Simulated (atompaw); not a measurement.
# Pseudopotential generation for Ni: PAW (atompaw), PBE

Aim: build the potential from the settings below, then test how well it stands in for the atom: scattering, ghost states and the plane-wave cutoff that it needs.

The numbers are computed with atompaw 4.2.0.5 (PBE, scalar-relativistic, spin-unpolarised reference atom).

## Step 1: Settings

Typed settings, in words:

* element: nickel (Ni, Z = 28)
* type: PAW
* frozen core: [Ne]
* valence charge: 18
* reference configuration: 3s2 3p6 3d8.5 4s1.5 4p0
* partial waves: 3s (bound): rc 1.00 bohr; 4s (bound): rc 1.15 bohr; 3p (bound): rc 0.90 bohr; 4p (bound, empty): rc 1.30 bohr; 3d (bound): rc 1.10 bohr; 3d channel at 4.2 Ry: rc 1.30 bohr
* local potential: troulliermartins scheme with l = 3 at -0.5 Ry, radius 1.20 bohr
* core correction: smooth core density matched at 1.25 bohr
* augmentation charge: sinc compensation charge, radius 1.05 bohr; PAW radius 1.30 bohr; waves and projectors: custom polynom vanderbiltortho

The nodes and maxima of the atom's own shells, from an earlier all-electron run, set the scale for the radii.

All-electron outer shells of the reference configuration (PBE, scalar-relativistic, ld1.x):

| shell | level (eV) | outermost node (bohr) | outermost maximum (bohr) |
| --- | --- | --- | --- |
| 2s | -978.81 | 0.07 | 0.21 |
| 2p | -841.69 | – | 0.16 |
| 3s | -108.34 | 0.30 | 0.64 |
| 3p | -68.74 | 0.27 | 0.65 |
| 3d | -6.58 | – | 0.63 |
| 4s | -5.04 | 0.92 | 2.29 |
| 4p | -0.97 | 1.01 | 3.42 |

## Step 2: Generating the potential

Input file Ni.input:

```
Ni 28
GGA-PBE scalarrelativistic loggrid 1500 logderivrange -10 5 376
4 4 3 0 0 0
4 0 1.5
4 1 0
3 2 8.5
0 0 0
c
c
v
v
c
v
v
v
2
1.30 1.05 1.20 1.25
n
n
y
4.2
n
custom polynom vanderbiltortho sinc
3 -0.5 troulliermartins
1.00
1.15
0.90
1.30
1.10
1.30
PWSCFOUT
UPFDX 0.0125d0 UPFXMIN -7.d0 UPFZMESH 28.d0
END
```

Started as:

```bash
atompaw < Ni.input > Ni.log
```

Output in the file Ni (summary file):

```text
 Completed calculations for Ni (AE)

 Exchange-correlation type: GGA, Perdew-Burke-Ernzerhof

 Radial integration grid is logarithmic 
 r0 =   2.9784097E-04 h =   8.3395472E-03   n =      1500 rmax =   8.0000000E+01

 Scalar relativistic calculation

 AEatom converged in  38 iterations
   nz     =  28.00
   delta  =       4.080638285584E-17

 All Electron Orbital energies:         
  n  l      occupancy      energy
  1  0      2.0000000E+00 -6.0338753E+02
  2  0      2.0000000E+00 -7.1941217E+01
  3  0      2.0000000E+00 -7.9628542E+00
  4  0      1.5000000E+00 -3.7032185E-01
  2  1      6.0000000E+00 -6.1863219E+01
  3  1      6.0000000E+00 -5.0524536E+00
  4  1      0.0000000E+00 -7.1481137E-02
  3  2      8.5000000E+00 -4.8394024E-01

 Total energy
   Total                    :    -3041.16130389198224

 ---
 Completed calculations for Ni (SC)

 Exchange-correlation type: GGA, Perdew-Burke-Ernzerhof

 Radial integration grid is logarithmic 
 r0 =   2.9784097E-04 h =   8.3395472E-03   n =      1500 rmax =   8.0000000E+01

 Scalar relativistic calculation

 SCatom converged in   3 iterations
   nz     =  28.00
   delta  =       1.846146832622E-18

 Valence Electron Orbital energies:         
  n  l      occupancy      energy
   3  0      2.0000000E+00 -7.9628542E+00
   4  0      1.5000000E+00 -3.7032185E-01
   3  1      6.0000000E+00 -5.0524536E+00
   4  1      0.0000000E+00 -7.1481136E-02
   3  2      8.5000000E+00 -4.8394024E-01

 Total energy
   Total                    :    -3041.16130388920374
   Valence                  :     -428.73011380205526

 PAW parameters: 
       lmax =            2
         rc =    1.3104968619043229     
        irc =         1007
   rc_shape =    1.0549813521532798     
    rc_vloc =    1.2056165681042470     
    rc_core =    1.2569635556911505     
   Vloc: Norm-conserving Troullier-Martins with l= 3;e=  -5.0000E-01
   Projector type: polynomial pseudization + Vanderbilt ortho.
   Sinc^2 compensation charge shape zeroed at   1.0550E+00

 Number of basis functions     6
 No.   n  nodes  l      Energy         Cp coeff         Occ
  1    3    2    0   -0.7962854E+01  0.3135222E+01  0.2000000E+01
  2    4    3    0   -0.3703218E+00  0.4950147E+02  0.1500000E+01
  3    3    1    1   -0.5052454E+01  0.3790601E+00  0.6000000E+01
  4    4    2    1   -0.7148114E-01  0.1142434E+03  0.0000000E+00
  5    3    0    2   -0.4839402E+00  0.9608531E+00  0.8500000E+01
  6  999    1    2    0.4200000E+01  0.1979338E+01  0.0000000E+00

 Eigenvalues of overlap operator (in the basis of projectors):
    1        5.98481598E-01
    2        6.50224065E-01
    3        2.05539134E+00
    4        2.68769936E+02
    5        2.83722573E+02
    6        3.26885398E+04

 Orbital leakage outside PAW augmentation regions
   orb  is_core?  %out_of_sphere
   1 0    T           0.00
   2 0    T           0.00
   3 0    F           3.91
   4 0    F          95.85
   2 1    T           0.00
   3 1    F           6.71
   4 1    F          98.91
   3 2    F          25.51

 Summary of PAW energies
   Total valence energy     :   -428.73014521289002
   Smooth energy            :    162.83568263543049
   One center               :   -591.56582784832051
   Smooth kinetic           :    130.63928793493943
   Vloc energy              :    -18.18456284726369
   Smooth exch-corr         :    -28.66729563212169
   One-center xc            :    -98.03182382062151
```

It took 2.9 s on 1 thread of AMD EPYC 9R45, shared host.

Partial waves on a coarse radial grid (AE all-electron, PS pseudo):

```csv
r (bohr),3s AE,3s PS
0.050,0.2454,0.1990
0.100,-0.3507,0.3934
0.150,-0.6704,0.5788
0.200,-0.6304,0.7510
0.250,-0.3624,0.9064
0.300,-0.0003,1.0420
0.350,0.3652,1.1552
0.400,0.6843,1.2446
0.450,0.9357,1.3093
0.500,1.1152,1.3494
0.550,1.2283,1.3657
0.600,1.2850,1.3598
0.650,1.2967,1.3339
0.700,1.2742,1.2907
0.750,1.2271,1.2334
0.800,1.1633,1.1653
0.850,1.0892,1.0897
0.900,1.0096,1.0097
0.950,0.9282,0.9282
1.000,0.8476,0.8476
1.050,0.7696,0.7696
1.100,0.6954,0.6954
1.150,0.6259,0.6259
1.200,0.5612,0.5612
1.250,0.5018,0.5018
1.300,0.4475,0.4475
```

## Step 3: Does it scatter like the atom?

Taken from the files of the generation run. The phase is arctan(r·u′/u) with u = r·R, unwrapped, with energies in Ry. A pole is an energy at which the radial function vanishes at the test radius. The pseudo phase is shifted by a multiple of π to meet the all-electron one at the reference energy. Levels narrower than the energy grid can be missing from the poles. The last column is the largest difference on the grid between −1 and +1 Ry.

| channel | radius (bohr) | reference (Ry) | poles AE | poles PS | window around the reference with phases within 0.05 rad (Ry) | largest difference near zero (rad) |
| --- | --- | --- | --- | --- | --- | --- |
| s | 1.31 | -0.37 | -6.93 | -6.93 | the whole range | 0.000 |
| p | 1.31 | -0.07 | -3.76 | -3.76 | the whole range | 0.000 |
| d | 1.31 | -0.48 | 1.30 | 1.31 | the whole range | 0.001 |

Phases (rad) along the scan:

```csv
E (Ry),d AE,d PS,s AE,s PS
-10.00,1.329,1.331,1.048,1.048
-9.52,1.322,1.325,0.888,0.889
-9.04,1.315,1.318,0.495,0.495
-8.56,1.308,1.310,-0.468,-0.468
-8.08,1.299,1.302,-1.168,-1.168
-7.60,1.290,1.292,-1.423,-1.423
-7.12,1.279,1.282,-1.541,-1.541
-6.64,1.267,1.270,-1.609,-1.609
-6.16,1.254,1.256,-1.655,-1.655
-5.68,1.238,1.240,-1.689,-1.689
-5.20,1.219,1.222,-1.716,-1.716
-4.72,1.196,1.199,-1.740,-1.740
-4.24,1.168,1.171,-1.760,-1.760
-3.76,1.132,1.135,-1.780,-1.780
-3.28,1.084,1.087,-1.799,-1.799
-2.80,1.015,1.018,-1.817,-1.817
-2.32,0.910,0.912,-1.837,-1.837
-1.84,0.728,0.730,-1.856,-1.856
-1.36,0.372,0.374,-1.878,-1.878
-0.88,-0.276,-0.276,-1.901,-1.901
-0.40,-0.906,-0.906,-1.926,-1.926
0.08,-1.245,-1.244,-1.954,-1.954
0.56,-1.422,-1.421,-1.986,-1.986
1.04,-1.528,-1.527,-2.024,-2.024
1.52,-1.601,-1.600,-2.068,-2.068
2.00,-1.655,-1.655,-2.121,-2.121
2.48,-1.700,-1.699,-2.185,-2.185
2.96,-1.739,-1.738,-2.265,-2.265
3.44,-1.775,-1.775,-2.366,-2.367
3.92,-1.810,-1.810,-2.496,-2.496
4.40,-1.846,-1.846,-2.662,-2.663
4.88,-1.885,-1.884,-2.869,-2.870
```

## Step 4: Cutoff and ghost test in a Bessel basis

This step uses the generator's waves and projectors in a separate script. Basis: spherical Bessel functions vanishing at 20 bohr, q² up to the cutoff; potential fixed at the reference.

All-electron valence levels (Ry): 3s -7.9629, 4s -0.3703, 3p -5.0525, 4p -0.0715, 3d -0.4839. The lowest levels of each channel (Ry) by cutoff; the last column sums, over occupied levels, occupation times the distance from the level at 400 Ry. A positive value at high cutoff is not a bound level.

```csv
cutoff (Ry),s #1,s #2,p #1,p #2,d #1,f #1,Σ f·Δε (mRy)
8,-6.1206,-0.2438,-0.0942,0.0467,0.0616,0.1118,38260.8
21,-7.8026,-0.3583,-0.1003,0.0456,0.0616,0.1118,34688.0
45,-7.9620,-0.3702,-4.8255,-0.0714,-0.1869,0.1118,3888.2
90,-7.9628,-0.3703,-5.0513,-0.0714,-0.4809,0.1118,33.0
140,-7.9628,-0.3703,-5.0521,-0.0714,-0.4836,0.1118,4.7
160,-7.9629,-0.3703,-5.0524,-0.0714,-0.4838,0.1118,2.1
230,-7.9629,-0.3703,-5.0524,-0.0714,-0.4839,0.1118,0.4
300,-7.9629,-0.3703,-5.0525,-0.0714,-0.4839,0.1118,0.1
400,-7.9629,-0.3703,-5.0525,-0.0714,-0.4839,0.1118,0.0
```

The sum stays within 10 mRy from 140 Ry and within 1 mRy from 230 Ry. The sum leaves out empty levels, which can need more. Ghost test: no level below the all-electron spectrum of its channel (s, p, d, f tested).

## Step 5: What came out

| quantity | value |
| --- | --- |
| cutoffs for 10 and 1 mRy, occupied levels | 140 Ry and 230 Ry |
| bound ghosts | none found |
| largest phase difference near zero energy, channels read | 0.001 rad |
| lowest eigenvalue of the overlap (Bessel basis) | 0.496 (s) |
| share of valence orbitals outside the PAW sphere | 3s 4 %, 4s 96 %, 3p 7 %, 4p 99 %, 3d 26 % |
| UPF file | written |

**Reading.** The potential is very hard: the looser tolerance needs 140 Ry. The slowest occupied level is 3d: taken alone it needs 140 Ry to come within 1 mRy, against 110 Ry for 3p. It is free of bound ghosts as far as tested. Near zero energy the phases of the channels with partial waves agree within 0.001 rad.
